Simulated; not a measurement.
**Ba2HN: testing the settings of Wannier runs**

Aim: run 3 Wannier inputs for Ba2HN as typed, and read from each log whether it ends well.

Computed with an electronic-structure code (plane waves, PAW; the settings change from run to run, as each input shows, unless a step's input says otherwise).

2 further runs of the same task are left out: 2 that didn't finish.

## 1. The starting structure

It takes space group R-3m (No. 166, trigonal). The conventional cell has a = 4.008 Å, b = 4.008 Å, c = 20.719 Å, α = 90.00°, β = 90.00°, γ = 120.00°. Ba (site symmetry 3m) is surrounded by 3 N at 2.76 Å and 3 H at 3.03 Å. H (site symmetry -3m) is surrounded by 6 Ba at 3.03 Å. N (site symmetry -3m) has 6 Ba at 2.76 Å as nearest neighbours.

As a file:

```
CELL_PARAMETERS angstrom
2.00378 1.15689 6.90649
-2.00378 1.15689 6.90649
0.00000 -2.31377 6.90649
ATOMIC_POSITIONS crystal
Ba 0.23908 0.23908 0.23908
Ba 0.76092 0.76092 0.76092
H 0.00000 0.00000 0.00000
N 0.50000 0.50000 0.50000
```

Cell and atoms come from an earlier r2SCAN relaxation. No run includes spin-orbit coupling, which matters for Ba.

## 2. Input 1

The input, input.yaml:

```yaml
crystal:
  lattice:
    - [2.0037846162, 1.1568855875, 6.9064919132]
    - [-2.0037846162, 1.1568855875, 6.9064919132]
    - [0.0, -2.3137711751, 6.9064919132]
  atoms:
    - { symbol: Ba, position: [0.2390812157, 0.2390812157, 0.2390812157] }
    - { symbol: Ba, position: [0.7609187843, 0.7609187843, 0.7609187843] }
    - { symbol: H, position: [0.0, 0.0, 0.0] }
    - { symbol: "N", position: [0.5, 0.5, 0.5] }
kpoints:
  mp_grid: { grid: [6, 6, 6] }
  band_path:
    path:
      - [[0.0, 0.0, 0.0], [0.5, 0.5, 0.5], [0.8146276082597, 0.1853723917403, 0.5]]
      - [[0.5, -0.1853723917403, 0.1853723917403], [0.5, -1.49857934364e-16, -1.227843493478e-16], [0.0, 0.0, 0.0], [0.3426861958701, -0.3426861958701, -3.29198861123e-18]]
      - [[0.6573138041299, 4.350841029267e-17, 0.3426861958701], [0.5, 1.739290490696e-16, 0.5], [0.0, 0.0, 0.0]]
    npoints: 10
hamiltonian:
  xc: pbe
scf:
  occupations: { method: fixed }
  n_extra_bands: 6
output:
  forces: false
  stress: false
  eigenvalues: true
  wannier:
    kmesh: [6, 6, 6]
    projections: [{ species: Ba, l: s, shell: 6 }, { species: "N", l: p, shell: 2 }]
    minimise: true
    write_hr: true
    conv_tol: 1.0e-08
    max_iter: 3000
    disentanglement: { window: [-2.25, 20.87], frozen_window: [0.75, 9.67] }
```

On the command line:

```sh
$ dft run input.yaml --threads 4 --pin off --max-ram 3686MiB --backend cpu --events-out ev --progress --plain --runs-dir out
```

The log of the run:

```text
Warning: RAYON_NUM_THREADS=4 ignored (pool sized by the plan → 4); use --threads N
basis.fft_grid_basis auto: the FFT boxes are laid along the combinations [[1, 0, -1], [0, 1, -1], [0, 0, 1]] of the cell's own vectors, 4.008, 4.008 and 7.284 Å long. The dense box has 27×27×50 points. Along the cell's own vectors, as sized, it would have 50×50×50, 3.43 times as many. Of the 12 symmetry operations that the crystal satisfies within crystal.symmetry.tolerance (time reversal apart; of a slab, those that keep its plane) the dense box along the cell's own vectors carries 12, and the one as laid loses 8 of those. basis.fft_grid_basis: typed keeps the cell's own vectors: state it where this run's energies or levels are differenced outside the engine with another run's, or held beside a run that keeps those vectors.
scf.n_extra_bands = 6 over 13 filled bands (N_el = 26.0): the run solves 19 bands
Engine: dft, aarch64-unknown-linux-gnu
Pseudopotentials: kind: paw
Pseudopotential: Ba, paw, valence charge 10, recommended cutoff 420 eV (normal), Ba.paw
Pseudopotential: H, paw, valence charge 1, recommended cutoff 420 eV (normal), H.paw
Pseudopotential: N, paw, valence charge 5, recommended cutoff 420 eV (normal), N.paw
Functional definition: PBE
  parameter kappa = 0.804
  parameter beta = 0.06672455060314922
  exchange = pbe_x(kappa = kappa, mu = beta*pi^2/3)
  correlation = pbe_c(beta = beta)
Crystal: 4 atoms, lattice volume = 96.062 Å³
Basis set: ecut = 420 eV, 1907 PW (Γ), FFT grids on a1−a3, a2−a3, a3
Bands: 19, of which v1, the nominal top of the filled ones, is band 13 counted from 1 (12 counted from 0)
Symmetry: 12 space group operations
Space group: R-3m (ITA 166), of the structure as read, at distance tolerance 4.6e-5 Å
k-points: 32 of 216
Non-local potential: Ba, projectors of the file, l = 0: 3, l = 1: 2, l = 2: 2, l = 3: 2
Non-local potential: H, projectors of the file, l = 0: 2, l = 1: 1
Non-local potential: N, projectors of the file, l = 0: 2, l = 1: 2, l = 2: 1
PAW form: soft (Blöchl's): semilocal exchange-correlation on the pseudo side does not see the compensation charge
PAW one-centre angular grid: Ba, 194 points (default); XC on 64 Gauss nodes
PAW one-centre angular grid: H, 110 points (default); XC on 64 Gauss nodes
PAW one-centre angular grid: N, 110 points (default); XC on 64 Gauss nodes
Initial density: superposition of atomic densities (neutral atoms: chi_scale 0, normalization atom), corrected by the library's trained network
Initial wavefunctions: pseudopotential atomic-orbital guess
Functional: x = pbe(κ = 0.804, μ = 0.2195149727645171), c = pbe(β = 0.06672455060314922)
SCF iter   1: F=—  HF=-12300.991144 eV  |F-HF|=—  |Δ(HF+E_count)|=         —  Δρ=1.45e-3  dr2=2.06e-3  ethr=1.77e-3  ⟨swp⟩=4.8  Hψ=2822  notcnv=0  defer=124
preconditioner: auto → Resta (q_TF=auto, 2.194 Å⁻¹)  ε∞=3.3  [insulator: Δε(μ)=1.120 eV  Ē_g=11.649 eV  n_scr=22 (ndim 8)  ℏωp=17.8 eV  f_vac=0.000  ε∞_Penn≈3.3]
SCF iter   2: F=—  HF=-12300.991072 eV  |F-HF|=—  |Δ(HF+E_count)|=   7.17e-5  Δρ=7.31e-4  dr2=9.09e-4  ethr=7.92e-6  ⟨swp⟩=2.0  Hψ=1279  notcnv=0  defer=128
SCF iter   3: F=—  HF=-12300.991177 eV  |F-HF|=—  |Δ(HF+E_count)|=   1.05e-4  Δρ=4.52e-4  dr2=2.43e-4  ethr=3.49e-6  ⟨swp⟩=2.0  Hψ=749  notcnv=0  defer=128
SCF iter   4: F=—  HF=-12300.991306 eV  |F-HF|=—  |Δ(HF+E_count)|=   1.30e-4  Δρ=5.00e-4  dr2=3.07e-4  ethr=9.33e-7  ⟨swp⟩=2.1  Hψ=972  notcnv=0  defer=126
SCF iter   5: F=—  HF=-12300.991278 eV  |F-HF|=—  |Δ(HF+E_count)|=   2.78e-5  Δρ=1.04e-4  dr2=1.29e-5  ethr=9.33e-7  ⟨swp⟩=2.0  Hψ=663  notcnv=0  defer=80
SCF iter   6: F=—  HF=-12300.991282 eV  |F-HF|=—  |Δ(HF+E_count)|=   3.06e-6  Δρ=1.63e-5  dr2=3.80e-7  ethr=4.95e-8  ⟨swp⟩=2.2  Hψ=852  notcnv=0  defer=55
SCF iter   7: F=-12300.991282 eV  HF=-12300.991282 eV  |F-HF|=9.37e-9  |Δ(HF+E_count)|=   2.09e-7  Δρ=3.32e-6  dr2=2.70e-8  ethr=3.85e-10  ⟨swp⟩=9.7  Hψ=3705  notcnv=0
SCF 1 converged in 7 iterations: F = -12300.991282 eV  dr2 = 2.70e-8
NSCF: frozen V_eff on 73 k-points
NSCF: frozen V_eff on 35 k-points
the Wannier pass solved 35 of the 216 points of its mesh, and has the states at the others by symmetry: states obtained by the crystal's operations at points that were solved too leave a residual of 9.04e-14 eV (read by the count's bands and the next), within 8.33e-6 eV
NSCF: frozen V_eff on 35 k-points
the Wannier pass solved 35 of the 216 points of its mesh, and has the states at the others by symmetry: states obtained by the crystal's operations at points that were solved too leave a residual of 1.08e-13 eV (read by the count's bands and the next), within 8.33e-6 eV
NSCF: frozen V_eff on 35 k-points
the Wannier pass solved 35 of the 216 points of its mesh, and has the states at the others by symmetry: states obtained by the crystal's operations at points that were solved too leave a residual of 1.23e-13 eV (read by the count's bands and the next), within 8.33e-6 eV
NSCF: frozen V_eff on 35 k-points
the Wannier pass solved 35 of the 216 points of its mesh, and has the states at the others by symmetry: states obtained by the crystal's operations at points that were solved too leave a residual of 3.94e-13 eV (read by the count's bands and the next), within 8.33e-6 eV
SCF converged after 7 iterations
Free energy (F): -12300.991282 eV
Harris-Foulkes:  -12300.991282 eV  (|F-HF|=9.37e-9)
Internal energy: -12300.991282 eV  (E = F + TS)
E sigma→0 (E₀):  -12300.991282 eV
Fermi energy:    7.752471 eV
--- Per-component energies (eV) ---
  E_band       = -80.486644
  E_kinetic    = 479.752858
  E_local      = -922.820603  (includes V_loc(G=0)·N_el)
  E_nonlocal   = 161.555287
  E_hartree    = 326.319286
  E_xc         = -406.736622
  E_vxc        = -361.254519  (∫ρ·V_xc dr)
  E_paw        = -10578.768202  (= ΣΔE_a)
  E_vpaw       = -90.353826  (= ΣTr[D̂ρ^β])
  E_aug_tail   = -0.001004  (compensation charges beyond the density's cutoff)
  E_ewald      = -1360.292281
  E_smearing   = -0.000000  (= −TS)
  E_closure    = -0.000000  (closes the sum)
  Σ components = -12300.991282   (vs F -12300.991282, Δ=0.00e0)
--- Band table (eV; the first three rows and the last of 32) ---
  k-point 0: bands = ["-19.1892", "-19.0135", "-5.7041", "-3.9696", "-3.9696", "-3.8964", "-3.8474", "-3.8474", "-2.1973", "4.8565", "6.2427", "7.0718", "7.0718", "10.9179", "10.9555", "11.3658", "11.3658", "12.3847", "12.8550"]
  k-point 1: bands = ["-19.1499", "-18.9962", "-5.6275", "-4.3231", "-4.1718", "-4.0565", "-3.9032", "-3.8833", "-2.0335", "4.8777", "6.6334", "7.1900", "7.3068", "10.2270", "10.7974", "11.2091", "11.6560", "11.9193", "12.3381"]
  k-point 2: bands = ["-19.0630", "-18.9680", "-5.6393", "-4.7791", "-4.4853", "-4.2085", "-4.0101", "-3.9687", "-2.0290", "5.1734", "7.0102", "7.3569", "7.3865", "9.5075", "10.4294", "11.1686", "11.9390", "12.2697", "13.1595"]
  k-point 31: bands = ["-19.1700", "-19.0339", "-5.5391", "-4.2221", "-3.9525", "-3.9525", "-3.8654", "-3.8654", "-2.0418", "4.7812", "6.7888", "7.0939", "7.0939", "9.4601", "11.1379", "11.4851", "11.4851", "12.2069", "12.8104"]
Error: a combination of the trial orbitals is all but absent from the optimal subspace at ik = 16: its weight there is 1.1e-15 of the largest combination's or less, which the computation cannot tell from zero, so that the projections give no starting gauge (the trial orbitals are those of output.wannier.projections, and ik = 16 is k-point 17 of the .win and .amn files); move output.wannier.disentanglement.frozen_window, whose bands are always kept in the subspace
```

Wall time 19 s (4 threads of Arm Neoverse V1, shared host); peak memory 0.64 GiB.

What is wrong: It ended in an error. Some combination of the trial orbitals has almost no weight, at one k point, in the states chosen from the window. Fix: choose trial orbitals that match the bands, or move the windows as the message advises.

## 3. Input 2

input.yaml, as its differences from that of step 2:

```diff
@@ -19,3 +19,3 @@
 hamiltonian:
-  xc: pbe
+  xc: r2scan
 scf:
@@ -34,2 +34,2 @@
     max_iter: 3000
-    disentanglement: { window: [-2.25, 20.87], frozen_window: [0.75, 9.67] }
+    disentanglement: { window: [-2.31, 21.04], frozen_window: [0.69, 9.84] }
```

On the command line:

```sh
$ dft run input.yaml --threads 4 --pin off --max-ram 3686MiB --backend cpu --events-out ev --progress --plain --runs-dir out
```

The log of the run:

```text
Warning: RAYON_NUM_THREADS=4 ignored (pool sized by the plan → 4); use --threads N
basis.fft_grid_basis auto: the FFT boxes are laid along the combinations [[1, 0, -1], [0, 1, -1], [0, 0, 1]] of the cell's own vectors, 4.008, 4.008 and 7.284 Å long. The dense box has 30×30×54 points. Along the cell's own vectors, as sized, it would have 54×54×54, 3.24 times as many. Of the 12 symmetry operations that the crystal satisfies within crystal.symmetry.tolerance (time reversal apart; of a slab, those that keep its plane) the dense box along the cell's own vectors carries 12, and the one as laid loses 8 of those. basis.fft_grid_basis: typed keeps the cell's own vectors: state it where this run's energies or levels are differenced outside the engine with another run's, or held beside a run that keeps those vectors.
scf.n_extra_bands = 6 over 13 filled bands (N_el = 26.0): the run solves 19 bands
[... 2 set-up lines as earlier in the session ...]
Pseudopotential: Ba, paw, valence charge 10, recommended cutoff 500 eV (meta_gga), Ba.paw
Pseudopotential: H, paw, valence charge 1, recommended cutoff 500 eV (meta_gga), H.paw
Pseudopotential: N, paw, valence charge 5, recommended cutoff 500 eV (meta_gga), N.paw
Functional definition: r2SCAN
  parameter k0 = 0.174
  parameter k1 = 0.065
  parameter a1 = 4.9479
  exchange = r2scan_x(k0 = k0, k1 = k1, a1 = a1)
  correlation = r2scan_c
Crystal: 4 atoms, lattice volume = 96.062 Å³
Basis set: ecut = 500 eV, 2497 PW (Γ), FFT grids on a1−a3, a2−a3, a3, exchange–correlation on 120×120×216 points (64 copies of the dense FFT grid, shifted against one another)
Bands: 19, of which v1, the nominal top of the filled ones, is band 13 counted from 1 (12 counted from 0)
[... 2 set-up lines as earlier in the session ...]
k-points: 32 of 216
[... 4 set-up lines as earlier in the session ...]
PAW frozen core: Ba, regenerated for the run's functional (the file was generated under x = pbe(κ = 0.804, μ = 0.2195149727645171), c = pbe(β = 0.06672455060314922))
PAW frozen core: N, regenerated for the run's functional (the file was generated under x = pbe(κ = 0.804, μ = 0.2195149727645171), c = pbe(β = 0.06672455060314922))
PAW one-centre angular grid: Ba, 302 points (default); XC on 160 Gauss nodes
PAW one-centre angular grid: H, 302 points (default); XC on 160 Gauss nodes
PAW one-centre angular grid: N, 302 points (default); XC on 160 Gauss nodes
[... 2 set-up lines as earlier in the session ...]
Functional: x = r2scan, c = r2scan; τ floored in thin density (d = 2e-4 eV/Å³)
SCF iter   1: F=—  HF=-12332.210067 eV  |F-HF|=—  |Δ(HF+E_count)|=         —  Δρ=7.51e-3  dr2=1.08e-1  dr2_τ=6.27e-2  ethr=1.77e-3  ⟨swp⟩=5.0  Hψ=2921  notcnv=0  defer=128
preconditioner: auto → Resta (q_TF=auto, 2.194 Å⁻¹)  ε∞=3.1  [insulator: Δε(μ)=1.527 eV  Ē_g=12.392 eV  n_scr=22 (ndim 8)  ℏωp=17.8 eV  f_vac=0.000  ε∞_Penn≈3.1]
SCF iter   2: F=—  HF=-12332.350802 eV  |F-HF|=—  |Δ(HF+E_count)|=   1.41e-1  Δρ=5.20e-3  dr2=1.92e-2  dr2_τ=5.37e-3  ethr=4.17e-4  ⟨swp⟩=3.2  Hψ=1356  notcnv=0  defer=121
SCF iter   3: F=—  HF=-12332.348153 eV  |F-HF|=—  |Δ(HF+E_count)|=   2.65e-3  Δρ=1.85e-3  dr2=4.47e-3  dr2_τ=3.97e-4  ethr=7.37e-5  ⟨swp⟩=2.1  Hψ=784  notcnv=0  defer=126
SCF iter   4: F=—  HF=-12332.347555 eV  |F-HF|=—  |Δ(HF+E_count)|=   5.98e-4  Δρ=7.37e-4  dr2=4.33e-4  dr2_τ=3.23e-5  ethr=1.72e-5  ⟨swp⟩=2.0  Hψ=750  notcnv=0  defer=128
SCF iter   5: F=—  HF=-12332.347550 eV  |F-HF|=—  |Δ(HF+E_count)|=   4.65e-6  Δρ=1.78e-4  dr2=3.04e-5  dr2_τ=1.54e-6  ethr=1.67e-6  ⟨swp⟩=2.9  Hψ=1018  notcnv=0  defer=128
SCF iter   6: F=—  HF=-12332.347554 eV  |F-HF|=—  |Δ(HF+E_count)|=   4.28e-6  Δρ=2.96e-5  dr2=1.32e-6  dr2_τ=2.91e-8  ethr=1.17e-7  ⟨swp⟩=3.0  Hψ=1045  notcnv=0  defer=82
SCF iter   7: F=-12332.347555 eV  HF=-12332.347555 eV  |F-HF|=3.59e-9  |Δ(HF+E_count)|=   2.64e-7  Δρ=2.39e-6  dr2=7.07e-9  dr2_τ=3.87e-10  ethr=3.85e-10  ⟨swp⟩=8.3  Hψ=3875  notcnv=0
SCF 1 converged in 7 iterations: F = -12332.347555 eV  dr2 = 7.07e-9
NSCF: frozen V_eff on 73 k-points
NSCF: frozen V_eff on 35 k-points
the Wannier pass solved 35 of the 216 points of its mesh, and has the states at the others by symmetry: states obtained by the crystal's operations at points that were solved too leave a residual of 2.77e-13 eV (read by the count's bands and the next), within 8.33e-6 eV
NSCF: frozen V_eff on 35 k-points
the Wannier pass solved 35 of the 216 points of its mesh, and has the states at the others by symmetry: states obtained by the crystal's operations at points that were solved too leave a residual of 2.43e-13 eV (read by the count's bands and the next), within 8.33e-6 eV
NSCF: frozen V_eff on 35 k-points
the Wannier pass solved 35 of the 216 points of its mesh, and has the states at the others by symmetry: states obtained by the crystal's operations at points that were solved too leave a residual of 2.99e-13 eV (read by the count's bands and the next), within 8.33e-6 eV
NSCF: frozen V_eff on 35 k-points
the Wannier pass solved 35 of the 216 points of its mesh, and has the states at the others by symmetry: states obtained by the crystal's operations at points that were solved too leave a residual of 3.58e-13 eV (read by the count's bands and the next), within 8.33e-6 eV
SCF converged after 7 iterations
Free energy (F): -12332.347555 eV
Harris-Foulkes:  -12332.347555 eV  (|F-HF|=3.59e-9)
Internal energy: -12332.347555 eV  (E = F + TS)
E sigma→0 (E₀):  -12332.347555 eV
Fermi energy:    7.691893 eV
--- Per-component energies (eV) ---
  E_band       = -93.450314
  E_kinetic    = 480.468902
  E_local      = -921.700401  (includes V_loc(G=0)·N_el)
  E_nonlocal   = 158.468948
  E_hartree    = 326.625750
  E_xc         = -384.180102
  E_vxc        = -394.181583  (∫ρ·V_xc dr)
  E_paw        = -10631.849267  (= ΣΔE_a)
  E_vpaw       = -89.805688  (= ΣTr[D̂ρ^β])
  E_aug_tail   = -0.000371  (compensation charges beyond the density's cutoff)
  E_vtau       = 20.048144  (kinetic-family band-sum trace: ∫τ·v_τ [+ j·A + Jᵃ·Aᵃ] dr)
  E_ewald      = -1360.292281
  E_core_change = 0.111267  (= ΣΔE_core)
  E_smearing   = -0.000000  (= −TS)
  E_closure    = 0.000000  (closes the sum)
  Σ components = -12332.347555   (vs F -12332.347555, Δ=0.00e0)
--- Band table (eV; the first three rows and the last of 32) ---
  k-point 0: bands = ["-20.1441", "-19.9601", "-6.3890", "-4.5148", "-4.5148", "-4.4498", "-4.3973", "-4.3973", "-2.8958", "4.6192", "6.2236", "6.9885", "6.9885", "11.1385", "11.2100", "11.6282", "11.6282", "12.7796", "13.1457"]
  k-point 1: bands = ["-20.1027", "-19.9420", "-6.3186", "-4.8782", "-4.7251", "-4.6040", "-4.4570", "-4.4318", "-2.7200", "4.6402", "6.5991", "7.1085", "7.2246", "10.4473", "11.0200", "11.4345", "11.9209", "12.2001", "12.7263"]
  k-point 2: bands = ["-20.0114", "-19.9123", "-6.3439", "-5.3310", "-5.0407", "-4.7587", "-4.5624", "-4.5165", "-2.7186", "4.9125", "6.9588", "7.2816", "7.3346", "9.7002", "10.6084", "11.3793", "12.2578", "12.5362", "13.5161"]
  k-point 31: bands = ["-20.1239", "-19.9816", "-6.2316", "-4.7794", "-4.4980", "-4.4980", "-4.4150", "-4.4150", "-2.7297", "4.5641", "6.7042", "7.0104", "7.0104", "9.7333", "11.3638", "11.7467", "11.7467", "12.5919", "13.0979"]
Error: a combination of the trial orbitals is all but absent from the optimal subspace at ik = 16: its weight there is 1.1e-15 of the largest combination's or less, which the computation cannot tell from zero, so that the projections give no starting gauge (the trial orbitals are those of output.wannier.projections, and ik = 16 is k-point 17 of the .win and .amn files); move output.wannier.disentanglement.frozen_window, whose bands are always kept in the subspace
```

Wall time 29 s (4 threads of Arm Neoverse V1, shared host); peak memory 0.86 GiB.

**Diagnosis.** The run stopped with an error. Some combination of the trial orbitals has almost no weight, at one k point, in the states chosen from the window. To mend it, choose trial orbitals that match the bands, or move the windows as the message advises.

## 4. Input 3

input.yaml, as its differences from that of step 3:

```diff
@@ -19,3 +19,3 @@
 hamiltonian:
-  xc: r2scan
+  xc: pbe
 scf:
@@ -29,3 +29,3 @@
     kmesh: [6, 6, 6]
-    projections: [{ species: Ba, l: s, shell: 6 }, { species: "N", l: p, shell: 2 }]
+    projections: []
     minimise: true
@@ -33,3 +33,2 @@
     conv_tol: 1.0e-08
-    max_iter: 3000
-    disentanglement: { window: [-2.31, 21.04], frozen_window: [0.69, 9.84] }
+    max_iter: 1000
```

On the command line:

```sh
$ dft run input.yaml --threads 4 --pin off --max-ram 3686MiB --backend cpu --events-out ev --progress --plain --runs-dir out
```

The log of the run:

```text
Error: invalid value for `output.wannier.projections`: must list at least one trial orbital
```

Wall time 0.06 s (4 threads of Arm Neoverse V1, shared host); peak memory 0.075 GiB.

**Diagnosis.** The program refused the input. No trial orbital is listed. Cure: list the trial orbitals.

## 5. Summary

| input | settings | ended | fault | time |
| --- | --- | --- | --- | --- |
| 1 | PBE, 5 functions, 6×6×6, window -2.25 to 20.87 eV, frozen 0.75 to 9.67 eV | stopped by an error | some combination of the trial orbitals has almost no weight, at one k point, in the states chosen from the window | 19 s |
| 2 | r2SCAN, 5 functions, 6×6×6, window -2.31 to 21.04 eV, frozen 0.69 to 9.84 eV | stopped by an error | some combination of the trial orbitals has almost no weight, at one k point, in the states chosen from the window | 29 s |
| 3 | PBE, 0 functions, 6×6×6 | refused | no trial orbital is listed | 0.06 s |

In words: 2 stopped by an error, 1 refused. No run passed without a fault or warning, so no result is quoted.
